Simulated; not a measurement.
# LiCl: the cost of one run

Computed with an electronic-structure code (DFT PBE, scalar-relativistic, plane waves, PAW, unless a step's input says otherwise).

## 1. The structure to begin with

It takes space group P6_3mc (No. 186, hexagonal). Conventional cell: a = 4.189 Å, b = 4.189 Å, c = 6.750 Å, α = 90.00°, β = 90.00°, γ = 120.00°. Li (site symmetry 3m) is surrounded by 4 Br at 2.55 to 2.56 Å. Br (site symmetry 3m) has 4 Li at 2.55 to 2.56 Å as nearest neighbours.

As a file:

```xyz
4
Lattice="4.1892 0.0000 0.0000 -2.0946 3.6279 0.0000 0.0000 0.0000 6.7504" Properties=species:S:1:pos:R:3 pbc="T T T"
Li    2.0946    1.2093    5.9205
Li    0.0000    2.4186    2.5453
Br    2.0946    1.2093    3.3613
Br    0.0000    2.4186    6.7365
```

It goes back to an entry of the Materials Project.

This cell was relaxed beforehand with the same method: volume 25.65 Å³/atom, gap on the mesh 4.92 eV.

## 2. The second end member

LiCl is put into the same structure and relaxed.

The cell holds 2 Li, 2 Cl: a = 3.974 Å, b = 3.974 Å, c = 6.404 Å, α = 90.00°, β = 90.00°, γ = 120.00°.

## 3. A first look at the start (LiCl)

Input file input.yaml:

```yaml
crystal:
  lattice:
    - [3.9739942555, 0.0, 0.0]
    - [-1.9869971277, 3.4415799797, 0.0]
    - [0.0, 0.0, 6.4037006415]
  atoms:
    - { symbol: Li, position: [0.6666666667, 0.3333333333, 0.8770560435] }
    - { symbol: Li, position: [0.3333333333, 0.6666666667, 0.3770560435] }
    - { symbol: Cl, position: [0.6666666667, 0.3333333333, 0.4979419565] }
    - { symbol: Cl, position: [0.3333333333, 0.6666666667, 0.9979419565] }
basis:
  ecutwfc: 420
kpoints:
  mp_grid: { grid: [6, 6, 4] }
hamiltonian:
  xc: pbe
scf:
  occupations: { method: gaussian, width: 0.1 }
output:
  forces: true
  stress: true
  eigenvalues: true
```

Started as:

```sh
> dft run input.yaml --threads 2 --pin off --max-ram 5120MiB --backend cpu --events-out ev --progress --plain --runs-dir out
```

Q: Estimate wall time and peak memory on 2 threads of Intel Xeon Platinum 8559C (Emerald Rapids), shared host.

About 1.1 s, with a peak of 0.46 GiB.
